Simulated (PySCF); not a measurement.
# C₅H₄O₃S: runs on many settings

Aim: see how C₅H₄O₃S (`C#CC#CCS(=O)(=O)O`) answers to the choice of functional, basis, grid and SCF options.

The runs use PySCF 2.14.0, with density-fitted response routines of our own; the level of theory stands in each step. All values are computed, except where a source is named. Atoms are numbered from 0 throughout.

## 1. The molecule as given

13 atoms, charge 0, multiplicity 1; geometry from: GFN2-xTB.

Bonds of the start (Å): C0–C1 1.20, C1–C2 1.36, C2–C3 1.21, C3–C4 1.43, C4–S5 1.82, S5–O6 1.42, S5–O7 1.43, S5–O8 1.61, C0–H9 1.05, C4–H10 1.09, C4–H11 1.09, O8–H12 0.96.

## 2. Excited states and response: PBE/6-31++G**

The job: settings as JSON, then the geometry in Å.

```
{"job": {"kind": "uv", "xc": "PBE", "basis": "6-31++G**", "nstates": 6, "ntriplets": 2, "tda": false}, "charge": 0, "multiplicity": 1}
C      3.862951    -0.537535     1.082755
C      2.792109    -0.315816     0.578222
C      1.585973    -0.065393     0.006855
C      0.528481     0.178736    -0.522018
C     -0.752932     0.407896    -1.102148
S     -1.910355    -0.724755    -0.275848
O     -1.465625    -2.066868    -0.424151
O     -3.253703    -0.387071    -0.643299
O     -1.722088    -0.267443     1.259030
H      4.792875    -0.737681     1.523474
H     -1.129076     1.413046    -0.929808
H     -0.782753     0.157441    -2.160223
H     -2.550245     0.084681     1.589433
```

With the program's defaults for keys left out, this is: TDDFT PBE/6-31++G**, vertical, gas phase, core orbitals frozen in the response.

On the command line:

```
$ OMP_NUM_THREADS=1 python probes_run.py task.json out
```

The driver reads the jobs from task.json and runs them one after another.

Log:

```text
coarse grid: 12792 points
cycle   1  E = -815.7248248770  dE =  2.249e+00  |g| = 1.336e+00  |ddm| = 7.090e+03
cycle   2  E = -814.0752817414  dE =  1.650e+00  |g| = 3.147e+00  |ddm| = 2.505e+01
cycle   3  E = -815.9742893978  dE = -1.899e+00  |g| = 6.466e-01  |ddm| = 1.958e+01
cycle   4  E = -816.0440829699  dE = -6.979e-02  |g| = 3.629e-01  |ddm| = 6.484e+00
cycle   5  E = -816.0698494957  dE = -2.577e-02  |g| = 2.024e-01  |ddm| = 1.774e+00
cycle   6  E = -816.0800036066  dE = -1.015e-02  |g| = 6.600e-02  |ddm| = 6.217e-01
cycle   7  E = -816.0810162887  dE = -1.013e-03  |g| = 2.151e-02  |ddm| = 5.246e-01
cycle   8  E = -816.0811067833  dE = -9.049e-05  |g| = 1.074e-02  |ddm| = 1.388e-01
cycle   9  E = -816.0811306697  dE = -2.389e-05  |g| = 2.938e-03  |ddm| = 3.722e-02
cycle  10  E = -816.0811324955  dE = -1.826e-06  |g| = 1.222e-03  |ddm| = 1.268e-02
final grid: 122904 points
cycle  11  E = -815.9637519642  dE = -2.449e-05  |g| = 1.313e-02  |ddm| = 6.674e-01
cycle  12  E = -815.9636525508  dE =  9.941e-05  |g| = 2.426e-02  |ddm| = 1.782e-01
cycle  13  E = -815.9637885881  dE = -1.360e-04  |g| = 6.035e-03  |ddm| = 1.301e-01
cycle  14  E = -815.9637966968  dE = -8.109e-06  |g| = 1.702e-03  |ddm| = 1.852e-02
cycle  15  E = -815.9637973890  dE = -6.922e-07  |g| = 5.985e-04  |ddm| = 1.440e-02
cycle  16  E = -815.9637974648  dE = -7.578e-08  |g| = 3.112e-04  |ddm| = 4.285e-03
cycle  17  E = -815.9637974895  dE = -2.474e-08  |g| = 8.003e-05  |ddm| = 1.777e-03
cycle  18  E = -815.9637974908  dE = -1.242e-09  |g| = 2.976e-05  |ddm| = 5.003e-04
cycle  19  E = -815.9637974909  dE = -1.862e-10  |g| = 8.517e-06  |ddm| = 1.425e-04
converged SCF energy = -815.9637974909

Static polarisability (au): isotropic 94.488, principal 59.209 62.434 161.820

Singlet excitations
state   eV       nm        f      main configurations
  1   4.4549    278.3   0.00020   H-1->L 0.88
  2   4.6776    265.1   0.02815   H->L 0.55, H-1->L+1 0.35
  3   4.7497    261.0   0.00092   H->L+1 0.86
  4   5.3903    230.0   0.00361   H->L+2 0.99
  5   5.4165    228.9   0.00075   H-1->L+2 1.00
  6   5.5016    225.4   0.00069   H-2->L 1.00

Triplet excitations (Tamm-Dancoff, eV): 3.6690 3.9965
```

It took 68 s on 1 thread of Arm Neoverse N1, shared host; peak memory 0.67 GiB.

Frontier orbitals and where they lie:

```
orbital     eV                        atoms
 HOMO−3  -8.20     O6 46 %, O7 39 %, S5 6 %
 HOMO−2  -7.64    O7 45 %, O6 38 %, O8 10 %
 HOMO−1  -6.57    C0 33 %, C3 29 %, C2 17 %
   HOMO  -6.54    C0 30 %, C3 26 %, C2 16 %
   LUMO  -2.17    C0 28 %, C3 23 %, C2 17 %
 LUMO+1  -1.88    C0 32 %, C3 28 %, C1 16 %
 LUMO+2  -1.16  H12 34 %, O8 14 %, H10 11 %
```

With each of the 6 states as a Gaussian band of 0.4 eV half-width at 1/e, the curve within the window shown has maxima at 265 nm (ε 1,200) L/(mol cm). Beyond the last state computed it falls off for lack of states. The curve at chosen wavelengths:

(nm, ε (L/mol/cm)): (214, 79), (218, 125), (223, 182), (227, 222), (231, 259), (235, 306), (240, 403), (244, 525), (248, 683), (253, 899), (257, 1051), (261, 1154), (265, 1190), (270, 1137), (274, 1031), (278, 890), (282, 733), (287, 542), (291, 408), (295, 297), (300, 191), (304, 130), (308, 86), (312, 56), (317, 32), (321, 20)

Ground-state properties from the same run:

```csv
property,computed
dipole moment (D),3.25
polarisability (Å³),14.00
HOMO–LUMO gap (eV),4.38
−ε(HOMO) (eV),6.54
```

## 3. Shielding tensors: PBE0/pcSseg-1 in dimethylsulfoxide

Same as in step 2 but for these lines:

```diff
@@ -1,2 +1,2 @@
-{"job": {"kind": "uv", "xc": "PBE", "basis": "6-31++G**", "nstates": 6, "ntriplets": 2, "tda": false}, "charge": 0, "multiplicity": 1}
+{"job": {"kind": "nmr", "xc": "PBE0", "basis": "pcSseg-1", "solvent": "dimethylsulfoxide", "pop": true, "scf": {"damp": 0.3, "conv": 1e-11}}, "charge": 0, "multiplicity": 1}
 C      3.862951    -0.537535     1.082755
```

Level: GIAO PBE0/pcSseg-1 NMR shielding, non-relativistic, IEF-PCM dimethylsulfoxide.

Log:

```text
damping 0.30 in the first 6 cycles
final grid: 122904 points
cycle   1  E = -815.6828731266  dE =  2.385e+00  |g| = 1.232e+00  |ddm| = 4.188e+00
cycle   2  E = -815.7663915413  dE = -8.352e-02  |g| = 1.025e+00  |ddm| = 1.706e+00
cycle   3  E = -815.8029545825  dE = -3.656e-02  |g| = 9.024e-01  |ddm| = 1.444e+00
cycle   4  E = -815.8034067048  dE = -4.521e-04  |g| = 8.747e-01  |ddm| = 1.366e+00
cycle   5  E = -815.7942443451  dE =  9.162e-03  |g| = 8.725e-01  |ddm| = 1.364e+00
cycle   6  E = -815.2884930780  dE =  5.058e-01  |g| = 1.771e+00  |ddm| = 2.097e+00
cycle   7  E = -814.0291043718  dE =  1.259e+00  |g| = 2.892e+00  |ddm| = 3.882e+00
cycle   8  E = -815.9475243116  dE = -1.918e+00  |g| = 1.500e-01  |ddm| = 2.707e+00
cycle   9  E = -815.9458683730  dE =  1.656e-03  |g| = 1.710e-01  |ddm| = 2.557e-01
cycle  10  E = -815.9521015178  dE = -6.233e-03  |g| = 3.013e-02  |ddm| = 1.376e-01
cycle  11  E = -815.9522681192  dE = -1.666e-04  |g| = 1.267e-02  |ddm| = 3.006e-02
cycle  12  E = -815.9522994574  dE = -3.134e-05  |g| = 3.197e-03  |ddm| = 1.069e-02
cycle  13  E = -815.9523015366  dE = -2.079e-06  |g| = 1.005e-03  |ddm| = 3.350e-03
cycle  14  E = -815.9523017269  dE = -1.903e-07  |g| = 4.799e-04  |ddm| = 1.002e-03
cycle  15  E = -815.9523017802  dE = -5.328e-08  |g| = 1.017e-04  |ddm| = 4.769e-04
cycle  16  E = -815.9523017810  dE = -8.840e-10  |g| = 8.769e-05  |ddm| = 1.455e-04
cycle  17  E = -815.9523017826  dE = -1.592e-09  |g| = 1.190e-05  |ddm| = 7.095e-05
cycle  18  E = -815.9523017827  dE = -3.706e-11  |g| = 6.349e-06  |ddm| = 1.797e-05
cycle  19  E = -815.9523017827  dE = -1.000e-11  |g| = 2.567e-06  |ddm| = 6.427e-06
cycle  20  E = -815.9523017827  dE = -9.095e-13  |g| = 7.912e-07  |ddm| = 3.289e-06
converged SCF energy = -815.9523017827

GIAO shielding tensors (ppm)
atom      isotropic    diamagn.    paramagn.     s11        s22        s33       span
  0 C      107.658     262.088    -154.430     27.064     30.746    265.164    238.101
  1 C      115.049     249.164    -134.115     26.750     27.187    291.210    264.460
  2 C      107.277     247.562    -140.285     30.241     36.064    255.526    225.285
  3 C      116.077     264.176    -148.099     21.753     25.568    300.910    279.158
  4 C      134.916     258.452    -123.536    111.813    118.250    174.686     62.873
  5 S      184.365    1049.085    -864.721     46.283    155.305    351.505    305.222
  6 O      106.890     401.137    -294.246     69.287    117.472    133.913     64.626
  7 O      104.985     396.366    -291.381     73.908     98.275    142.771     68.863
  8 O      130.755     397.091    -266.335     33.638     72.028    286.600    252.962
  9 H       29.628      33.708      -4.080     24.159     24.163     40.563     16.404
 10 H       27.262      29.554      -2.291     22.986     26.907     31.894      8.908
 11 H       27.290      27.882      -0.592     23.172     26.693     32.006      8.835
 12 H       25.789      29.315      -3.527     20.447     21.142     35.777     15.331
```

It took 53 s on 1 thread of Arm Neoverse N1, shared host; peak memory 1.1 GiB.

Shifts follow as δ = σ(reference) − σ, with reference shieldings (ppm) from runs at the same level and on the same kind of geometry: 1H TMS 31.69, 13C TMS 187.9, 17O H2O 344.2. The references are single molecules in the same continuum, so shifts against H2O, NH3, PH3, H3PO4 or CFCl3 are not on the usual liquid scales and can be off by tens of ppm. Atoms listed in one row are averaged.

```
   atoms                                    environment  σ (ppm)  δ (ppm)
      C2                                  alkyne carbon    107.3     80.6
      C0                         terminal alkyne carbon    107.7     80.2
      C1                                  alkyne carbon    115.0     72.8
      C3                                  alkyne carbon    116.1     71.8
      C4                propargylic sp3 CH2 bonded to S    134.9     53.0
     H12              hydrogen on an oxygen bonded to S    25.79     5.90
H10, H11  hydrogen on a propargylic sp3 CH2 bonded to S    27.28     4.41
      H9           hydrogen on a terminal alkyne carbon    29.63     2.06
      S5                                sulfonyl sulfur      184        –
  O6, O7                                     S=O oxygen    105.9    238.3
      O8                          oxygen bonded to S, H    130.8    213.5
```

Charges from the same density, by scheme (e):

```csv
atoms,Mulliken,IAO,Hirshfeld,ESP fit
C0,-0.35,-0.18,-0.06,-0.44
C1,0.19,-0.05,-0.05,0.17
C2,0.12,-0.05,-0.05,-0.22
C3,-0.17,-0.02,-0.03,0.14
C4,-0.26,-0.47,-0.04,-0.51
S5,1.16,2.17,0.57,1.17
"O6, O7",-0.54,-0.89,-0.33,-0.55
O8,-0.46,-0.74,-0.20,-0.59
```

Mayer bond orders: C0–C1 2.23, C1–C2 0.94, C2–C3 2.11, C3–C4 1.15, C4–S5 0.92, S5–O6 1.80, S5–O7 1.75, S5–O8 0.98.

## 4. Ultraviolet spectrum: PBE0/3-21G

Same as in step 3 but for these lines:

```diff
@@ -1,2 +1,2 @@
-{"job": {"kind": "nmr", "xc": "PBE0", "basis": "pcSseg-1", "solvent": "dimethylsulfoxide", "pop": true, "scf": {"damp": 0.3, "conv": 1e-11}}, "charge": 0, "multiplicity": 1}
+{"job": {"kind": "uv", "xc": "PBE0", "basis": "3-21G", "nstates": 3, "ntriplets": 0, "tda": true}, "charge": 0, "multiplicity": 1}
 C      3.862951    -0.537535     1.082755
```

With the program's defaults for keys left out, this is: TDA PBE0/3-21G, vertical, gas phase, core orbitals frozen in the response.

Log:

```text
coarse grid: 12792 points
cycle   1  E = -811.1428366589  dE =  2.359e+00  |g| = 1.245e+00  |ddm| = 5.522e+00
cycle   2  E = -810.5942178625  dE =  5.486e-01  |g| = 2.066e+00  |ddm| = 9.143e+00
cycle   3  E = -811.4343460411  dE = -8.401e-01  |g| = 4.129e-01  |ddm| = 6.657e+00
cycle   4  E = -811.4700802094  dE = -3.573e-02  |g| = 1.152e-01  |ddm| = 7.048e-01
cycle   5  E = -811.4721104297  dE = -2.030e-03  |g| = 6.914e-02  |ddm| = 2.025e-01
cycle   6  E = -811.4732827550  dE = -1.172e-03  |g| = 1.360e-02  |ddm| = 8.155e-02
cycle   7  E = -811.4733270542  dE = -4.430e-05  |g| = 4.074e-03  |ddm| = 3.574e-02
cycle   8  E = -811.4733299452  dE = -2.891e-06  |g| = 2.024e-03  |ddm| = 7.631e-03
final grid: 122904 points
cycle   9  E = -811.5266079420  dE = -2.370e-05  |g| = 6.907e-03  |ddm| = 4.562e-02
cycle  10  E = -811.5265916434  dE =  1.630e-05  |g| = 1.099e-02  |ddm| = 4.332e-02
cycle  11  E = -811.5266184901  dE = -2.685e-05  |g| = 2.530e-03  |ddm| = 2.941e-02
cycle  12  E = -811.5266200201  dE = -1.530e-06  |g| = 3.872e-04  |ddm| = 2.944e-03
cycle  13  E = -811.5266200523  dE = -3.217e-08  |g| = 1.511e-04  |ddm| = 7.996e-04
cycle  14  E = -811.5266200569  dE = -4.572e-09  |g| = 7.310e-05  |ddm| = 2.458e-04
cycle  15  E = -811.5266200581  dE = -1.220e-09  |g| = 2.119e-05  |ddm| = 1.327e-04
cycle  16  E = -811.5266200582  dE = -9.004e-11  |g| = 5.638e-06  |ddm| = 3.111e-05
converged SCF energy = -811.5266200582

Static polarisability (au): isotropic 70.806, principal 39.098 41.145 132.174

Singlet excitations
state   eV       nm        f      main configurations
  1   4.8250    257.0   0.00032   H-1->L 0.85, H->L+1 0.09
  2   5.1257    241.9   0.02419   H->L 0.50, H-1->L+1 0.38
  3   5.1873    239.0   0.00188   H->L+1 0.81
```

It took 11 s on 1 thread of Arm Neoverse N1, shared host; peak memory 0.54 GiB.

Key values: HOMO -7.61 eV, LUMO -1.09 eV; lowest singlet 4.83 eV.

(Part 1 of 2 ends here.)
